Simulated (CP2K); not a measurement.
# Si2N2H6F2 (SMILES N[SiH2][Si](N)(F)F): PM6, part 2 of 2

CP2K 2026.2. The steps go on from the part before.

## Step 3: The distorted shape

Contents of calc.inp:

```
&FORCE_EVAL
  METHOD QUICKSTEP
  &DFT
    &QS
      METHOD PM6
      EPS_DEFAULT 1.0E-10
      &SE
        &COULOMB
          CUTOFF [angstrom] 50
          RC_RANGE [angstrom] 0
        &END COULOMB
        &EXCHANGE
          CUTOFF [angstrom] 50
          RC_RANGE [angstrom] 0
        &END EXCHANGE
      &END SE
    &END QS
    &POISSON
      PERIODIC NONE
      POISSON_SOLVER ANALYTIC
    &END POISSON
    &SCF
      SCF_GUESS ATOMIC
      EPS_SCF 1.0E-07
      MAX_SCF 50
      &OT
        MINIMIZER DIIS
        PRECONDITIONER FULL_SINGLE_INVERSE
      &END OT
      &OUTER_SCF
        EPS_SCF 1.0E-07
        MAX_SCF 10
      &END OUTER_SCF
    &END SCF
    &PRINT
      &MOMENTS
        PERIODIC F
        REFERENCE COM
        MAX_MOMENT 1
      &END MOMENTS
      &MO_CUBES
        NLUMO 1
        NHOMO -1
        WRITE_CUBE F
      &END MO_CUBES
      &HIRSHFELD OFF
      &END HIRSHFELD
    &END PRINT
  &END DFT
  &SUBSYS
    &CELL
      ABC 12.2 11.3 12.6
      PERIODIC NONE
    &END CELL
    &COORD
      UNIT bohr
      N      2.0265574    -1.5171987     3.7302211
      Si     0.9017924     1.4026171     2.5317568
      Si    -1.3120217     1.1467482    -1.4491403
      N     -3.1259698    -1.3492021    -1.5946492
      F      1.1100251     0.5453750    -4.1711925
      F     -2.9162102     3.6200217    -2.0243729
      H      3.1932743    -2.2579714     2.4712856
      H      0.5087294    -2.5939647     3.8725175
      H      3.1894949     3.0646312     2.3904053
      H     -0.8031185     2.4444231     4.5378900
      H     -4.7433864    -0.7987249    -2.6648011
      H     -2.3237811    -2.7086711    -2.5757950
    &END COORD
    &TOPOLOGY
      &CENTER_COORDINATES
      &END CENTER_COORDINATES
    &END TOPOLOGY
  &END SUBSYS
  &PRINT
    &FORCES ON
    &END FORCES
  &END PRINT
&END FORCE_EVAL

&GLOBAL
  PROJECT calc
  RUN_TYPE ENERGY_FORCE
  PRINT_LEVEL MEDIUM
&END GLOBAL
```

Launch:

```
$ OMP_NUM_THREADS=1 cp2k.psmp -i calc.inp > calc.out 2>&1
```

What it wrote:

```text
CP2K| version string:                                       CP2K version 2026.2
 CP2K| Input file name                                                  calc.inp

 GLOBAL| Basis set file name                                           BASIS_SET
 GLOBAL| Potential file name                                           POTENTIAL
 GLOBAL| Coordinate file name                                      __STD_INPUT__
 GLOBAL| Method name                                                        CP2K
 GLOBAL| Project name                                                       calc
 GLOBAL| Run type                                                   ENERGY_FORCE
 GLOBAL| FFT library                                                       FFTW3
 GLOBAL| Diagonalization library                                       ScaLAPACK
 GLOBAL| Global print level                                               MEDIUM
 GLOBAL| Total number of message passing processes                             1
 GLOBAL| Number of threads for this process                                    1
 GLOBAL| CPU model name                          AMD EPYC 9R45 96-Core Processor

 CELL| Volume [angstrom^3]:                                          1737.036000
 CELL| Vector a [angstrom]:      12.200     0.000     0.000   |a| =    12.200000
 CELL| Vector b [angstrom]:       0.000    11.300     0.000   |b| =    11.300000
 CELL| Vector c [angstrom]:       0.000     0.000    12.600   |c| =    12.600000
 CELL| Angle (b,c), alpha [degree]:                                    90.000000
 CELL| Angle (a,c), beta  [degree]:                                    90.000000
 CELL| Angle (a,b), gamma [degree]:                                    90.000000
 CELL| Numerically orthorhombic:                                             YES
 CELL| Periodicity                                                          NONE

 GENERATE|  Preliminary Number of Bonds generated:                             0
 GENERATE|  Achieved consistency in connectivity generation.

                                   2008 - 2015

 SEMIEMPIRICAL|                             Coulomb Integral cutoff/taper values
 SEMIEMPIRICAL| Cutoff [a.u.]                                             94.486
 SEMIEMPIRICAL| Taper  [a.u.]                                             94.486
 SEMIEMPIRICAL| Range  [a.u.]                                              0.000

 SEMIEMPIRICAL|                            Exchange Integral cutoff/taper values
 SEMIEMPIRICAL| Cutoff [a.u.]                                             94.486
 SEMIEMPIRICAL| Taper  [a.u.]                                             94.486
 SEMIEMPIRICAL| Range  [a.u.]                                              0.000

 ATOMIC KIND INFORMATION

  1. Atomic kind: N                                     Number of atoms:       2

     Orbital Basis Set                                           Nitrogen_STO-6G

       Number of orbital shell sets:                                           2
       Number of orbital shells:                                               2
       Number of primitive Cartesian functions:                               12
       Number of Cartesian basis functions:                                    4
       Number of spherical basis functions:                                    4
       Norm type:                                                              2

     AE Potential information for                                       Nitrogen
       Gaussian exponent of the core charge distribution:               3.555556
       Electronic configuration (s p d ...):                       2   3   0   0

  2. Atomic kind: Si                                    Number of atoms:       2

     Orbital Basis Set                                            Silicon_STO-6G

       Number of orbital shell sets:                                           3
       Number of orbital shells:                                               3
       Number of primitive Cartesian functions:                               18
       Number of Cartesian basis functions:                                   10
       Number of spherical basis functions:                                    9
       Norm type:                                                              2

     AE Potential information for                                        Silicon
       Gaussian exponent of the core charge distribution:               1.623245
       Electronic configuration (s p d ...):                       2   2   0   0

  3. Atomic kind: F                                     Number of atoms:       2

     Orbital Basis Set                                           Fluorine_STO-6G

       Number of orbital shell sets:                                           2
       Number of orbital shells:                                               2
       Number of primitive Cartesian functions:                               12
       Number of Cartesian basis functions:                                    4
       Number of spherical basis functions:                                    4
       Norm type:                                                              2

     AE Potential information for                                       Fluorine
       Gaussian exponent of the core charge distribution:               3.858025
       Electronic configuration (s p d ...):                       2   5   0   0

  4. Atomic kind: H                                     Number of atoms:       6

     Orbital Basis Set                                           Hydrogen_STO-6G

       Number of orbital shell sets:                                           1
       Number of orbital shells:                                               1
       Number of primitive Cartesian functions:                                6
       Number of Cartesian basis functions:                                    1
       Number of spherical basis functions:                                    1
       Norm type:                                                              2

     AE Potential information for                                       Hydrogen
       Gaussian exponent of the core charge distribution:              12.500000
       Electronic configuration (s p d ...):                       1   0   0   0

 MOLECULE KIND INFORMATION

 All atoms are their own molecule, skipping detailed information

 TOTAL NUMBERS AND MAXIMUM NUMBERS

  Total number of            - Atomic kinds:                                   4
                             - Atoms:                                         12
                             - Shell sets:                                    20
                             - Shells:                                        20
                             - Primitive Cartesian functions:                120
                             - Cartesian basis functions:                     42
                             - Spherical basis functions:                     40

  Maximum angular momentum of the orbital basis functions:                     2

 MODULE QUICKSTEP: ATOMIC COORDINATES IN ANGSTROM

   Atom Kind Element         X             Y             Z       Z(eff)     Mass
      1    1 N     7      7.582550      4.606000      8.176924   5.0000  14.0067
      2    2 Si   14      6.987350      6.151100      7.542724   4.0000  28.0855
      3    2 Si   14      5.815850      6.015700      5.436124   4.0000  28.0855
[... 8 lines of this table left out ...]
     12    4 H     1      5.280450      3.975500      4.839924   1.0000   1.0079

 SCF PARAMETERS         Density guess:                                    ATOMIC
                        --------------------------------------------------------
                        max_scf:                                              50
                        max_scf_history:                                       0
                        max_diis:                                              4
                        --------------------------------------------------------
                        eps_scf:                                        1.00E-07
                        eps_scf_history:                                0.00E+00
                        eps_diis:                                       0.00E+00
                        eps_eigval:                                     1.00E-05
                        --------------------------------------------------------
                        level_shift [a.u.]:                             0.000000
                        --------------------------------------------------------
                        Outer loop SCF in use
                        No variables optimised in outer loop
                        eps_scf                                         1.00E-07
                        max_scf                                               10
                        No outer loop optimization
                        step_size                                       5.00E-01

 PW_GRID| Information for grid number                                          1
 PW_GRID| Cutoff [a.u.]                                                      1.0
 PW_GRID| spherical cutoff:                                                   NO
 PW_GRID|   Bounds   1             -6       5                Points:          12
 PW_GRID|   Bounds   2             -4       4                Points:           9
 PW_GRID|   Bounds   3             -6       5                Points:          12
 PW_GRID| Volume element (a.u.^3)   9.045         Volume (a.u.^3)     11722.1001
 PW_GRID| Grid span                                                    FULLSPACE

 POISSON| Solver                                                        ANALYTIC
 POISSON| Periodicity                                                       NONE

 Extrapolation method: initial_guess

 Number of electrons:                                                         38
 Number of occupied orbitals:                                                 19
 Number of molecular orbitals:                                                19

 Number of orbital functions:                                                 40
 Number of independent orbital functions:                                     40

 SCF WAVEFUNCTION OPTIMIZATION

  ----------------------------------- OT ---------------------------------------
  Minimizer      : DIIS                : direct inversion
                                         in the iterative subspace
                                         using   7 DIIS vectors
                                         safer DIIS on
  Preconditioner : FULL_SINGLE_INVERSE : inversion of
                                         H + eS - 2*(Sc)(c^T*H*c+const)(Sc)^T
  Precond_solver : DEFAULT
  stepsize       :    0.08000000                  energy_gap     :    0.08000000
  eps_taylor     :   0.10000E-15                  max_taylor     :             4
  ----------------------------------- OT ---------------------------------------

  Step     Update method      Time    Convergence         Total energy    Change
  ------------------------------------------------------------------------------
     1 OT DIIS     0.80E-01    0.0     0.30526680       -48.1655506082 -4.82E+01
     2 OT DIIS     0.80E-01    0.0     0.19621981       -50.5904482852 -2.42E+00
     3 OT DIIS     0.80E-01    0.0     0.11827865       -51.7060703533 -1.12E+00
[... 46 lines of this table left out ...]
    50 OT DIIS     0.80E-01    0.0     0.00067345       -56.2861848174 -2.01E-04

  Leaving inner SCF loop after reaching    50 steps.

  Core-core repulsion energy [eV]:                           2792.60048718829239
  Core Hamiltonian energy [eV]:                             -2559.98412489578004
  Two-electron integral energy [eV]:                        -3528.48268635851264
  Electronic energy [eV]:                                   -4324.22546807503659

  Total energy [eV]:                                        -1531.62498088674420

  Atomic reference energy [eV]:                              1524.95153056264394
  Heat of formation [kcal/mol]:                              -153.89343259566175

  outer SCF iter =    1 RMS gradient =   0.67E-03 energy =        -56.2861848174

  ----------------------------------- OT ---------------------------------------
  Minimizer      : DIIS                : direct inversion
                                         in the iterative subspace
                                         using   7 DIIS vectors
                                         safer DIIS on
  Preconditioner : FULL_SINGLE_INVERSE : inversion of
                                         H + eS - 2*(Sc)(c^T*H*c+const)(Sc)^T
  Precond_solver : DEFAULT
  stepsize       :    0.08000000                  energy_gap     :    0.08000000
  eps_taylor     :   0.10000E-15                  max_taylor     :             4
  ----------------------------------- OT ---------------------------------------

  Step     Update method      Time    Convergence         Total energy    Change
  ------------------------------------------------------------------------------
     1 OT DIIS     0.80E-01    0.0     0.00572564       -56.2863656680 -1.81E-04
     2 OT DIIS     0.80E-01    0.0     0.00410353       -56.2880582889 -1.69E-03
     3 OT DIIS     0.80E-01    0.0     0.00180819       -56.2898594592 -1.80E-03
[... 17 lines of this table left out ...]
    21 OT DIIS     0.80E-01    0.0     0.00000009       -56.2904638133 -3.72E-12

  *** SCF run converged in    21 steps ***

  Core-core repulsion energy [eV]:                           2792.60048718829239
  Core Hamiltonian energy [eV]:                             -2559.60638049270483
  Two-electron integral energy [eV]:                        -3529.47104996562211
  Electronic energy [eV]:                                   -4324.34190547551498

  Total energy [eV]:                                        -1531.74141828722350

  Atomic reference energy [eV]:                              1524.95153056264394
  Heat of formation [kcal/mol]:                              -156.57854305157883

  outer SCF iter =    2 RMS gradient =   0.88E-07 energy =        -56.2904638133
  outer SCF loop converged in   2 iterations or   71 steps

 POPULATION ANALYSIS

  # Atom   Element   Kind        Atomic population                    Net charge
       1      N         1                 5.613997                     -0.613997
       4      N         1                 5.511523                     -0.511523
       2      Si        2                 3.644318                      0.355682
[... 8 lines of this table left out ...]
      12      H         4                 0.753666                      0.246334
 # Total charge                          38.000000                     -0.000000

 SE_DIPOLE| Dipole type                                             non-periodic
 SE_DIPOLE| Moment [a.u.]           0.95467102       0.80709365      -0.13077652
 SE_DIPOLE| Moment [Debye]          2.42653148       2.05142724      -0.33240073
 SE_DIPOLE| Derivative [a.u.]       0.00000000       0.00000000       0.00000000

 *** WARNING in qs_scf_post_se.F:140 :: Printing of MO cube files not ***
 *** implemented for Semi-Empirical method.                           ***

 ENERGY| Total FORCE_EVAL ( QS ) energy [hartree]            -56.290463813298274

 FORCES| Atomic forces [hartree/bohr]
 FORCES|   Atom     x               y               z               |f|
 FORCES|      1 -1.35463606E-02  2.29772070E-02 -2.05399801E-02   3.36652151E-02
 FORCES|      2 -1.51692779E-02  2.72758635E-02 -1.88995713E-02   3.64866211E-02
 FORCES|      3  1.31029785E-01  4.91563869E-02 -2.62229563E-02   1.42382578E-01
[... 9 lines of this table left out ...]
 FORCES| Sum    -2.26901831E-15 -1.36002321E-15  2.77555756E-17
 FORCES| Total atomic force                                       2.64553918E-15

 MEMORY| Estimated peak process memory [MiB]                                 189

 -------------------------------------------------------------------------------
 ----                             MULTIGRID INFO                            ----
 -------------------------------------------------------------------------------
 total grid count     :          2352              cutoff [a.u.]            1.00

 -------------------------------------------------------------------------------
 -                                                                             -
 -                                T I M I N G                                  -
 -                                                                             -
 -------------------------------------------------------------------------------
 SUBROUTINE                       CALLS  ASD         SELF TIME        TOTAL TIME
                                MAXIMUM       AVERAGE  MAXIMUM  AVERAGE  MAXIMUM
 CP2K                                 1  1.0    0.004    0.004    0.522    0.522
 qs_forces                            1  2.0    0.000    0.000    0.513    0.513
 qs_energies                          1  3.0    0.000    0.000    0.509    0.509
 scf_env_do_scf                       1  4.0    0.000    0.000    0.506    0.506
 scf_env_do_scf_inner_loop           71  5.0    0.004    0.004    0.495    0.495
 qs_scf_new_mos                      71  6.0    0.000    0.000    0.439    0.439
 qs_scf_loop_do_ot                   71  7.0    0.000    0.000    0.439    0.439
 ot_scf_mini                         71  8.0    0.001    0.001    0.419    0.419
 dbcsr_multiply_generic            1529 11.2    0.020    0.020    0.353    0.353
 ot_mini                             71  9.0    0.000    0.000    0.274    0.274
 qs_ot_get_derivative                71 10.0    0.000    0.000    0.226    0.226
 make_m2s                          3058 12.2    0.010    0.010    0.176    0.176
 qs_ot_get_derivative_diag           49 11.0    0.000    0.000    0.116    0.116
 qs_ot_get_p                         73  8.9    0.000    0.000    0.112    0.112
 make_images                       3058 13.2    0.029    0.029    0.106    0.106
 -------------------------------------------------------------------------------

 -------------------------------------------------------------------------------
```

It took 1.4 s on 1 thread of AMD EPYC 9R45 (Zen 5), shared host; peak memory 0.18 GiB.

## Step 4: Results

The summary covers parts 1 to 2.

Level: PM6.

| quantity | value |
| --- | --- |
| first shape: total energy | -56.33273 Eh |
| first shape: dipole moment | 3.15 D |
| first shape: heat of formation at this unrelaxed shape | -183.1 kcal/mol |
| first shape: largest force on an atom | 5.085 eV/Å |
| distorted shape: total energy | -56.29046 Eh |
| distorted shape: dipole moment | 3.19 D |
| distorted shape: heat of formation at this unrelaxed shape | -156.6 kcal/mol |
| distorted shape: largest force on an atom | 7.322 eV/Å |
| energy change with the Si3–F5 bond stretched from 1.629 to 1.954 Å | 1.150 eV |

With the Si3–F5 bond stretched from 1.629 to 1.954 Å the energy rises by 1.15 eV (111 kJ/mol). The first shape isn't relaxed at this level, so the change isn't measured from a minimum. The largest force (first shape) is 5.09 eV/Å: the shape isn't a stationary point for this species at this level.
